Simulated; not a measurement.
**Li2ZrN3: what a guessed cell relaxes into**

The task: take a trial cell of Li2ZrN3 to zero force and stress.

Method: DFT PBE, scalar-relativistic, plane waves, PAW.

## (1) Starting point

It takes space group P4/mmm (No. 123, tetragonal). The conventional cell has a = 4.027 Å, b = 4.027 Å, c = 4.289 Å, α = 90.00°, β = 90.00°, γ = 90.00°. Li (site symmetry mmm) is surrounded by 2 Zr at 2.01 Å and 8 N at 2.52 to 2.94 Å and 4 Li at 2.85 Å. Around Zr (site symmetry 4/mmm) lie 2 N at 1.51 Å. N (site symmetry 4mm) has 1 N at 1.26 Å and 1 Zr at 1.51 Å in its first shell of neighbours. Around N (site symmetry 4/mmm) lie 8 N at 2.92 Å and 8 Li at 2.94 Å.

Structure file:

```cif
data_structure
_symmetry_space_group_name_H-M 'P 1'
_symmetry_Int_Tables_number 1
_cell_length_a 4.0266
_cell_length_b 4.0266
_cell_length_c 4.2889
_cell_angle_alpha 90.000
_cell_angle_beta 90.000
_cell_angle_gamma 90.000
_cell_volume 69.54
loop_
_atom_site_label
_atom_site_type_symbol
_atom_site_fract_x
_atom_site_fract_y
_atom_site_fract_z
_atom_site_occupancy
Li1 Li 0.00000 0.50000 0.00000 1
Li2 Li 0.50000 0.00000 0.00000 1
Zr1 Zr 0.00000 0.00000 0.00000 1
N1 N 0.00000 0.00000 0.35284 1
N2 N 0.00000 0.00000 0.64716 1
N3 N 0.50000 0.50000 0.50000 1
```

A structure generator made this guess: random cell by space group and Wyckoff sites (P4/mmm, No. 123). The dimensions are guesses.

## (2) The guess as it stands, on a coarse mesh

The input, input.yaml:

```yaml
crystal:
  lattice:
    - [4.0266417, 0.0, 0.0]
    - [0.0, 4.0266417, 0.0]
    - [0.0, 0.0, 4.28894942]
  atoms:
    - { symbol: Li, position: [0.0, 0.5, 0.0] }
    - { symbol: Li, position: [0.5, 0.0, 0.0] }
    - { symbol: Zr, position: [0.0, 0.0, 0.0] }
    - { symbol: "N", position: [0.0, 0.0, 0.35284281] }
    - { symbol: "N", position: [0.0, 0.0, 0.64715719] }
    - { symbol: "N", position: [0.5, 0.5, 0.5] }
basis:
  ecutwfc: 420
kpoints:
  mp_grid: { grid: [4, 4, 4] }
hamiltonian:
  xc: pbe
scf:
  occupations: { method: gaussian, width: 0.1 }
  lower_state_search: "off"
output:
  forces: true
  stress: true
  eigenvalues: true
```

Command:

```sh
$ dft run input.yaml --threads 1 --pin off --max-ram 2560MiB --backend cpu --events-out ev --progress --plain --runs-dir out
```

Log (excerpt; [...] marks lines left out):

```text
[...]
SCF converged after 9 iterations
Free energy (F): -5721.094396 eV
[...]
E sigma→0 (E₀):  -5721.081610 eV
Entropy (-TS):   -0.025572 eV (-4.262 meV/atom)
Fermi energy:    7.534169 eV
[...]
--- Forces (eV/Å), atoms counted from 1 ---
  atom   1  Li     0.00000000    -0.00000000     0.00000000
  atom   2  Li     0.00000000     0.00000000     0.00000000
  atom   3  Zr     0.00000000    -0.00000000     0.00000000
  atom   4  N      0.00000000     0.00000000    20.47098283
  atom   5  N      0.00000000     0.00000000   -20.47098283
  atom   6  N      0.00000000     0.00000000     0.00000000
[...]
--- Stress (GPa, compression-positive) ---
       34.537571       0.000000       0.000000
        0.000000      34.537571       0.000000
        0.000000       0.000000     186.710652
  P = ⅓ Tr σ = 85.2619 GPa (852.619 kbar)
--- Band table (eV; the first three rows and the last of 18) ---
  k-point 0: bands = ["-42.0069", "-40.9723", "-40.4359", "-23.2821", "-19.5159", "-19.5159", "-13.0240", "-4.1246", "-2.1246", "1.8240", "1.8240", "3.2196", "3.2196", "3.3789", "6.8077", "6.8150", "7.5534", "7.5534", "8.4929", "8.6419", "13.2235", "13.2235", "13.7346"]
[...]
```

It took 3.9 s on 1 thread of Intel Xeon at 2.50GHz (Skylake/Cascade Lake), shared host; peak memory 0.36 GiB.

Read-out: pressure 85.3 GPa, largest force 20.47 eV/Å, gap on this mesh none (metal). A cheap, loose relaxation comes first.

## (3) Rough relaxation on the coarse mesh

input.yaml, as its differences from that of step 2:

```diff
@@ -25 +25,6 @@
   eigenvalues: true
+relax:
+  adjacent_minimum: "off"
+  f_tol: 0.04
+  max_steps: 70
+  cell: { stress_tol: 0.4 }
```

Command:

```sh
$ dft run input.yaml --threads 1 --pin off --max-ram 2560MiB --backend cpu --events-out ev --progress --plain --runs-dir out
```

Log:

```text
Warning: RAYON_NUM_THREADS=1 ignored (pool sized by the plan → 1); use --threads N
Engine: dft, x86_64-unknown-linux-gnu
Pseudopotentials: kind: paw
Pseudopotential: Li, paw, valence charge 3, recommended cutoff 420 eV (normal), Li.paw
Pseudopotential: Zr, paw, valence charge 12, recommended cutoff 420 eV (normal), Zr.paw
Pseudopotential: N, paw, valence charge 5, recommended cutoff 420 eV (normal), N.paw
Functional definition: PBE
  parameter kappa = 0.804
  parameter beta = 0.06672455060314922
  exchange = pbe_x(kappa = kappa, mu = beta*pi^2/3)
  correlation = pbe_c(beta = beta)
Crystal: 6 atoms, lattice volume = 69.540 Å³
Basis set: ecut = 420 eV, 1375 PW (Γ), exchange–correlation on 54×54×60 points (8 copies of the dense FFT grid, shifted against one another)
Bands: 23, of which v1, the nominal top of the filled ones, is band 17 counted from 1 (16 counted from 0)
Symmetry: 16 space group operations
Space group: P4/mmm (ITA 123), of the structure as read, at distance tolerance 4.1e-5 Å
k-points: 18 of 64
Non-local potential: Li, projectors of the file, l = 0: 3, l = 1: 2, l = 2: 1
Non-local potential: Zr, projectors of the file, l = 0: 3, l = 1: 2, l = 2: 2, l = 3: 2
Non-local potential: N, projectors of the file, l = 0: 2, l = 1: 2, l = 2: 1
PAW form: soft (Blöchl's): semilocal exchange-correlation on the pseudo side does not see the compensation charge
PAW one-centre angular grid: Li, 110 points (default); XC on 64 Gauss nodes
PAW one-centre angular grid: Zr, 590 points (default); XC on 64 Gauss nodes
PAW one-centre angular grid: N, 110 points (default); XC on 64 Gauss nodes
Initial density: superposition of atomic densities (neutral atoms: chi_scale 0, normalization atom), corrected by the library's trained network
Initial wavefunctions: pseudopotential atomic-orbital guess
Functional: x = pbe(κ = 0.804, μ = 0.2195149727645171), c = pbe(β = 0.06672455060314922)
SCF iter   1: F=—  HF=-5721.563791 eV  |F-HF|=—  |Δ(HF+E_count)|=         —  Δρ=7.09e-2  dr2=5.88e0  ethr=1.77e-3  ⟨swp⟩=5.8  Hψ=1944  notcnv=0
preconditioner: auto → Kerker (q_TF=auto, 2.410 Å⁻¹)  [metal: Δε(μ)=0.072 eV  Ē_g=8.600 eV  σ=0.100 eV  W_gap=0.38  n_scr=18 (ndim 8)  ℏωp=19.7 eV  f_vac=0.001  D(μ)=3.19/eV (n_scr^D=26)]
SCF iter   2: F=—  HF=-5721.117480 eV  |F-HF|=—  |Δ(HF+E_count)|=   4.46e-1  Δρ=2.61e-2  dr2=5.03e-1  ethr=1.77e-3  ⟨swp⟩=2.0  Hψ=674  notcnv=0  defer=33
SCF iter   3: F=—  HF=-5721.095431 eV  |F-HF|=—  |Δ(HF+E_count)|=   2.20e-2  Δρ=9.03e-3  dr2=6.66e-2  ethr=1.52e-3  ⟨swp⟩=2.0  Hψ=452  notcnv=0  defer=33
SCF iter   4: F=—  HF=-5721.095716 eV  |F-HF|=—  |Δ(HF+E_count)|=   2.85e-4  Δρ=4.36e-3  dr2=1.73e-2  ethr=2.02e-4  ⟨swp⟩=1.5  Hψ=418  notcnv=0  defer=32
SCF iter   5: F=—  HF=-5721.094920 eV  |F-HF|=—  |Δ(HF+E_count)|=   7.97e-4  Δρ=1.58e-3  dr2=2.13e-3  ethr=5.23e-5  ⟨swp⟩=1.1  Hψ=393  notcnv=0  defer=32
SCF iter   6: F=—  HF=-5721.094816 eV  |F-HF|=—  |Δ(HF+E_count)|=   1.04e-4  Δρ=2.77e-4  dr2=6.33e-5  ethr=6.47e-6  ⟨swp⟩=1.3  Hψ=405  notcnv=0  defer=31
SCF iter   7: F=—  HF=-5721.094394 eV  |F-HF|=—  |Δ(HF+E_count)|=   4.22e-4  Δρ=1.04e-4  dr2=7.78e-6  ethr=1.92e-7  ⟨swp⟩=2.2  Hψ=611  notcnv=0  defer=31
SCF iter   8: F=—  HF=-5721.094396 eV  |F-HF|=—  |Δ(HF+E_count)|=   1.52e-6  Δρ=1.82e-5  dr2=2.33e-7  ethr=2.36e-8  ⟨swp⟩=1.9  Hψ=488  notcnv=0  defer=31
SCF iter   9: F=-5721.094396 eV  HF=-5721.094396 eV  |F-HF|=3.84e-10  |Δ(HF+E_count)|=   1.24e-7  Δρ=4.87e-6  dr2=2.01e-8  ethr=3.03e-10  ⟨swp⟩=9.1  Hψ=1850  notcnv=0
SCF 1 converged in 9 iterations: F = -5721.094396 eV  dr2 = 2.01e-8
relax step   1: F+E_penalty+E_count = -5721.09439603 eV  Δ(F+E_penalty+E_count) = +0.000e0 eV  max|allowed force component| = 2.047e1 eV/Å  Δτ_max = 0.0000 Å  P = +85.262 GPa  Ω = 69.540 Å³  (9 SCF iters, dr2 threshold 1.00e-7 eV, accepted)
[... from here on, the SCF cycles and remarks between the steps are left out ...]
relax step   2: F+E_penalty+E_count = -5726.64262244 eV  Δ(F+E_penalty+E_count) = -5.548e0 eV  max|allowed force component| = 1.583e1 eV/Å  Δτ_max = 0.0512 Å  P = +62.397 GPa  Ω = 75.019 Å³  energy of the carried Pulay correction = -1.502e-2 eV  (8 SCF iters, dr2 threshold 6.00e-7 eV, accepted)
relax step   3: F+E_penalty+E_count = -5724.79779951 eV  Δ(F+E_penalty+E_count) = +1.845e0 eV  max|allowed force component| = 6.829e1 eV/Å  Δτ_max = 0.1755 Å  P = +67.983 GPa  Ω = 82.584 Å³  energy of the carried Pulay correction = -3.400e-2 eV  (10 SCF iters, dr2 threshold 6.00e-7 eV, rejected (line search))
relax step   4: F+E_penalty+E_count = -5728.83932626 eV  Δ(F+E_penalty+E_count) = -2.197e0 eV  max|allowed force component| = 9.139e0 eV/Å  Δτ_max = 0.0317 Å  P = +49.719 GPa  Ω = 77.679 Å³  energy of the carried Pulay correction = -2.191e-2 eV  (11 SCF iters, accepted)
relax step   5: F+E_penalty+E_count = -5730.45022788 eV  Δ(F+E_penalty+E_count) = -1.611e0 eV  max|allowed force component| = 6.912e0 eV/Å  Δτ_max = 0.0098 Å  P = +36.282 GPa  Ω = 83.063 Å³  energy of the carried Pulay correction = -3.514e-2 eV  (8 SCF iters, dr2 threshold 6.00e-7 eV, accepted)
relax step   6: F+E_penalty+E_count = -5732.02833149 eV  Δ(F+E_penalty+E_count) = -1.578e0 eV  max|allowed force component| = 2.523e0 eV/Å  Δτ_max = 0.0251 Å  P = +22.606 GPa  Ω = 90.084 Å³  energy of the carried Pulay correction = -5.105e-2 eV  (12 SCF iters, dr2 threshold 6.00e-7 eV, accepted)
relax step   7: F+E_penalty+E_count = -5733.16472694 eV  Δ(F+E_penalty+E_count) = -1.136e0 eV  max|allowed force component| = 4.920e-1 eV/Å  Δτ_max = 0.0164 Å  P = +11.486 GPa  Ω = 101.114 Å³  energy of the carried Pulay correction = -7.347e-2 eV  (14 SCF iters, dr2 threshold 6.00e-7 eV, accepted)
relax step   8: F+E_penalty+E_count = -5733.68487347 eV  Δ(F+E_penalty+E_count) = -5.201e-1 eV  max|allowed force component| = 3.374e-2 eV/Å  Δτ_max = 0.0066 Å  P = +4.086 GPa  Ω = 111.929 Å³  energy of the carried Pulay correction = -9.288e-2 eV  (13 SCF iters, dr2 threshold 6.00e-7 eV, accepted)
relax step   9: F+E_penalty+E_count = -5733.80149428 eV  Δ(F+E_penalty+E_count) = -1.166e-1 eV  max|allowed force component| = 8.111e-1 eV/Å  Δτ_max = 0.0036 Å  P = -0.009 GPa  Ω = 120.918 Å³  energy of the carried Pulay correction = -1.074e-1 eV  (12 SCF iters, dr2 threshold 6.00e-7 eV, accepted)
relax step  10: F+E_penalty+E_count = -5733.80382700 eV  Δ(F+E_penalty+E_count) = -2.333e-3 eV  max|allowed force component| = 3.902e-1 eV/Å  Δτ_max = 0.0063 Å  P = -0.572 GPa  Ω = 121.020 Å³  energy of the carried Pulay correction = -1.076e-1 eV  (7 SCF iters, dr2 threshold 6.00e-7 eV, accepted)
relax step  11: F+E_penalty+E_count = -5733.80594738 eV  Δ(F+E_penalty+E_count) = -2.120e-3 eV  max|allowed force component| = 3.478e-2 eV/Å  Δτ_max = 0.0000 Å  P = +0.302 GPa  Ω = 120.617 Å³  energy of the carried Pulay correction = -1.069e-1 eV  (7 SCF iters, dr2 threshold 6.00e-7 eV, accepted)
relax step  12: F+E_penalty+E_count = -5733.80662076 eV  Δ(F+E_penalty+E_count) = -6.734e-4 eV  max|allowed force component| = 8.429e-3 eV/Å  Δτ_max = 0.0011 Å  P = -0.006 GPa  Ω = 120.755 Å³  energy of the carried Pulay correction = -1.071e-1 eV  (7 SCF iters, dr2 threshold 6.00e-7 eV, accepted)
relax step  13: F+E_penalty+E_count = -5734.91327439 eV  Δ(F+E_penalty+E_count) = -1.107e0 eV  max|allowed force component| = 1.440e-2 eV/Å  Δτ_max = 0.0000 Å  P = +7.726 GPa  Ω = 120.755 Å³  stress off target by 7.97e0 GPa  SCF on the basis re-selected at this cell (its energy is not comparable with the rows above)  (11 SCF iters)
relax step  14: F+E_penalty+E_count = -5735.34941739 eV  Δ(F+E_penalty+E_count) = -4.361e-1 eV  max|allowed force component| = 2.030e-2 eV/Å  Δτ_max = 0.0024 Å  P = +4.616 GPa  Ω = 132.183 Å³  energy of the carried Pulay correction = -2.387e-2 eV  (11 SCF iters, dr2 threshold 6.00e-7 eV, accepted)
relax step  15: F+E_penalty+E_count = -5735.60764325 eV  Δ(F+E_penalty+E_count) = -2.582e-1 eV  max|allowed force component| = 3.043e-2 eV/Å  Δτ_max = 0.0007 Å  P = +2.225 GPa  Ω = 143.664 Å³  energy of the carried Pulay correction = -5.955e-2 eV  (11 SCF iters, dr2 threshold 6.00e-7 eV, accepted)
relax step  16: F+E_penalty+E_count = -5735.71926744 eV  Δ(F+E_penalty+E_count) = -1.116e-1 eV  max|allowed force component| = 1.891e-2 eV/Å  Δτ_max = 0.0010 Å  P = +0.522 GPa  Ω = 154.920 Å³  energy of the carried Pulay correction = -9.113e-2 eV  (11 SCF iters, dr2 threshold 6.00e-7 eV, accepted)
relax step  17: F+E_penalty+E_count = -5735.72368266 eV  Δ(F+E_penalty+E_count) = -4.415e-3 eV  max|allowed force component| = 9.193e-3 eV/Å  Δτ_max = 0.0014 Å  P = -0.077 GPa  Ω = 160.375 Å³  energy of the carried Pulay correction = -1.052e-1 eV  (10 SCF iters, dr2 threshold 6.00e-7 eV, accepted)
relax step  18: F+E_penalty+E_count = -5735.96480529 eV  Δ(F+E_penalty+E_count) = -2.411e-1 eV  max|allowed force component| = 3.529e-2 eV/Å  Δτ_max = 0.0000 Å  P = +1.241 GPa  Ω = 160.375 Å³  stress off target by 1.75e0 GPa  SCF on the basis re-selected at this cell (its energy is not comparable with the rows above)  (8 SCF iters)
relax step  19: F+E_penalty+E_count = -5736.02931326 eV  Δ(F+E_penalty+E_count) = -6.451e-2 eV  max|allowed force component| = 4.411e-2 eV/Å  Δτ_max = 0.0015 Å  P = +0.700 GPa  Ω = 170.165 Å³  energy of the carried Pulay correction = -1.430e-2 eV  (10 SCF iters, dr2 threshold 6.00e-7 eV, accepted)
relax step  20: F+E_penalty+E_count = -5736.03526867 eV  Δ(F+E_penalty+E_count) = -5.955e-3 eV  max|allowed force component| = 1.173e-1 eV/Å  Δτ_max = 0.0008 Å  P = -0.002 GPa  Ω = 181.009 Å³  energy of the carried Pulay correction = -3.831e-2 eV  (10 SCF iters, dr2 threshold 6.00e-7 eV, accepted)
relax step  21: F+E_penalty+E_count = -5736.03383923 eV  Δ(F+E_penalty+E_count) = +1.429e-3 eV  max|allowed force component| = 8.034e-2 eV/Å  Δτ_max = 0.0009 Å  P = +0.041 GPa  Ω = 181.613 Å³  energy of the carried Pulay correction = -3.984e-2 eV  (6 SCF iters, dr2 threshold 6.00e-7 eV, accepted)
relax step  22: F+E_penalty+E_count = -5736.03412247 eV  Δ(F+E_penalty+E_count) = -2.832e-4 eV  max|allowed force component| = 1.249e-3 eV/Å  Δτ_max = 0.0003 Å  P = -0.002 GPa  Ω = 181.533 Å³  energy of the carried Pulay correction = -3.963e-2 eV  (5 SCF iters, dr2 threshold 4.03e-7 eV, accepted)
relax step  23: F+E_penalty+E_count = -5736.08171800 eV  Δ(F+E_penalty+E_count) = -4.760e-2 eV  max|allowed force component| = 3.929e-3 eV/Å  Δτ_max = 0.0000 Å  P = +0.090 GPa  Ω = 181.533 Å³  stress off target by 1.80e-1 GPa  SCF on the basis re-selected at this cell (its energy is not comparable with the rows above)  (8 SCF iters)
basis re-selected at this cell: Δ(F+E_penalty+E_count) = -4.760e-2 eV, ΔP = +0.092 GPa vs the last step (what re-selecting the basis moved, of the pressure what is left beyond the Pulay correction that the steps carried, after the strain that the cell walked since its last selection, with what the two solves' SCF thresholds leave and, on support functions, any second-order correction that the steps lacked; it is no measure of the basis error at this ecutwfc). This SCF's stress stands 1.80e-1 GPa from its target on what of the cell is left free (relax.cell.stress_tol is 4.00e-1 GPa) and its largest allowed force component is 3.93e-3 eV/Å (relax.f_tol is 4.00e-2 eV/Å): within both
SCF converged after 8 iterations
Free energy (F): -5736.081718 eV
Harris-Foulkes:  -5736.081718 eV  (|F-HF|=4.55e-12)
Internal energy: -5735.979011 eV  (E = F + TS)
E sigma→0 (E₀):  -5736.030364 eV
Entropy (-TS):   -0.102707 eV (-17.118 meV/atom)
Fermi energy:    0.606480 eV
--- Per-component energies (eV) ---
  E_band       = -556.030822
  E_kinetic    = 748.991631
  E_local      = -3015.599363  (includes V_loc(G=0)·N_el)
  E_nonlocal   = 155.032340
  E_hartree    = 1074.103228
  E_xc         = -351.460149
  E_vxc        = -431.323549  (∫ρ·V_xc dr)
  E_paw        = -3376.275980  (= ΣΔE_a)
  E_vpaw       = -161.339479  (= ΣTr[D̂ρ^β])
  E_aug_tail   = 0.000312  (compensation charges beyond the density's cutoff)
  E_ewald      = -970.771029
  E_smearing   = -0.102707  (= −TS)
  E_closure    = -0.000000  (closes the sum)
  Σ components = -5736.081718   (vs F -5736.081718, Δ=0.00e0)
--- Forces (eV/Å), atoms counted from 1 ---
  atom   1  Li     0.00000000    -0.00000000     0.00000000
  atom   2  Li     0.00000000     0.00000000     0.00000000
  atom   3  Zr     0.00000000     0.00000000     0.00000000
  atom   4  N      0.00000000     0.00000000     0.00392878
  atom   5  N      0.00000000     0.00000000    -0.00392878
  atom   6  N      0.00000000     0.00000000     0.00000000
  max |Σ_I F_I| component: 1.58e-30 eV/Å
--- Stress (GPa, compression-positive) ---
        0.180276       0.000000       0.000000
        0.000000       0.180276       0.000000
        0.000000       0.000000      -0.091378
  P = ⅓ Tr σ = 0.0897 GPa (0.897 kbar)
--- Band table (eV; the first three rows and the last of 18) ---
  k-point 0: bands = ["-48.4044", "-47.1218", "-47.1216", "-26.6795", "-26.6795", "-26.4168", "-20.5318", "-10.6333", "-8.1813", "-6.9744", "-4.9657", "-4.9657", "-0.7842", "-0.2167", "-0.2167", "0.5377", "0.5389", "0.5389", "0.6778", "1.4553", "3.0335", "3.0335", "5.1324"]
  k-point 1: bands = ["-48.4043", "-47.1218", "-47.1216", "-26.6791", "-26.6791", "-26.4419", "-20.4176", "-10.6295", "-9.5378", "-5.3446", "-5.1338", "-5.1338", "-0.8225", "0.4671", "0.4671", "0.6035", "0.6035", "0.6415", "0.7277", "1.4742", "3.0137", "3.0137", "3.9234"]
  k-point 2: bands = ["-48.4042", "-47.1218", "-47.1216", "-26.6788", "-26.6788", "-26.4666", "-20.2999", "-10.6257", "-10.2564", "-5.2816", "-5.2816", "-4.3112", "-0.8646", "0.6429", "0.6429", "0.7808", "0.7879", "1.4382", "1.4382", "1.4934", "3.1188", "3.1188", "3.2816"]
  k-point 17: bands = ["-48.4039", "-47.1219", "-47.1219", "-26.6780", "-26.6780", "-26.4665", "-20.2997", "-10.6226", "-10.2546", "-5.3069", "-5.3069", "-4.2984", "-0.0244", "-0.0234", "0.5298", "0.5298", "0.8351", "1.1048", "1.1048", "1.3245", "2.8959", "2.8959", "3.6498"]
--- Relaxed structure (20 steps of the walk, 19 accepted, 3 SCFs on fresh bases) ---
  F+E_penalty+E_count = -5736.08171800 eV   max|allowed force component| = 3.929e-3 eV/Å   (the final SCF, on the basis selected at the relaxed cell)
  cell:  # Å, volume = 181.5327 Å³
    - [5.910274357739614, 1.1904355767327706e-32, 0.0]
    - [8.109105710813329e-33, 5.910274357739614, 0.0]
    - [0.0, 0.0, 5.196843393023821]
  atoms:
    - { symbol: Li, position: [-9.066169515839378e-34, 0.5, -1.30608003871224e-19] }
    - { symbol: Li, position: [0.5, 7.593612566893588e-35, -1.30608003871224e-19] }
    - { symbol: Zr, position: [7.658176057827107e-34, 2.7554879312249084e-35, -1.30608003871224e-19] }
    - { symbol: N, position: [9.63246597093652e-35, 4.44589948965516e-36, 0.3850589237378945] }
    - { symbol: N, position: [1.4613489957378714e-36, 3.2898597980043584e-36, 0.6149410762621056] }
    - { symbol: N, position: [0.5, 0.5, 0.5] }
```

Wall time 2.8 min (1 thread of Intel Xeon at 2.50GHz (Skylake/Cascade Lake), shared host); peak memory 0.46 GiB.

Relaxation path:

```
step  energy from step 1 (eV/cell)  largest force component (eV/Å)  pressure (GPa)  volume (Å³)
   1                        0.0000                         20.4710           85.26        69.54
   2                       -5.5482                         15.8261           62.40        75.02
   3                       -3.7034                         68.2924           67.98        82.58
   4                       -7.7449                          9.1386           49.72        77.68
   5                       -9.3558                          6.9119           36.28        83.06
   6                      -10.9339                          2.5228           22.61        90.08
   7                      -12.0703                          0.4920           11.49       101.11
   8                      -12.5905                          0.0337            4.09       111.93
   9                      -12.7071                          0.8111           -0.01       120.92
  10                      -12.7094                          0.3902           -0.57       121.02
  11                      -12.7116                          0.0348            0.30       120.62
  12                      -12.7122                          0.0084           -0.01       120.76
  13                      -13.8189                          0.0144            7.73       120.76
  14                      -14.2550                          0.0203            4.62       132.18
  15                      -14.5132                          0.0304            2.22       143.66
  16                      -14.6249                          0.0189            0.52       154.92
  17                      -14.6293                          0.0092           -0.08       160.37
  18                      -14.8704                          0.0353            1.24       160.37
  19                      -14.9349                          0.0441            0.70       170.17
  20                      -14.9409                          0.1173            0.00       181.01
  21                      -14.9394                          0.0803            0.04       181.61
  22                      -14.9397                          0.0012            0.00       181.53
  23                      -14.9873                          0.0039            0.09       181.53
```

Step 1 is the start. Steps 13, 18, 23 each repeat the geometry before them on a plane-wave basis chosen anew, so the energy can jump there without any move. Step 3 was tried and not accepted. The walk judges its steps with a correction for the finite basis (Pulay term) that this column leaves out, so accepted steps can climb here and lower ones be refused.

|  | before | after | change |
| --- | --- | --- | --- |
| a (Å) | 4.027 | 5.910 | +46.8 % |
| b (Å) | 4.027 | 5.910 | +46.8 % |
| c (Å) | 4.289 | 5.197 | +21.2 % |
| volume (Å³/atom) | 11.59 | 30.26 | +161.0 % |
| shortest distance (Å) | 1.262 | 1.195 | -5.4 % |
| space group (0.01 Å) | P4/mmm | P4/mmm | same |

Forces and stress were held to the start's 16 operations: a distortion of lower symmetry was not tested.

(Continued in part 2 of 3.)
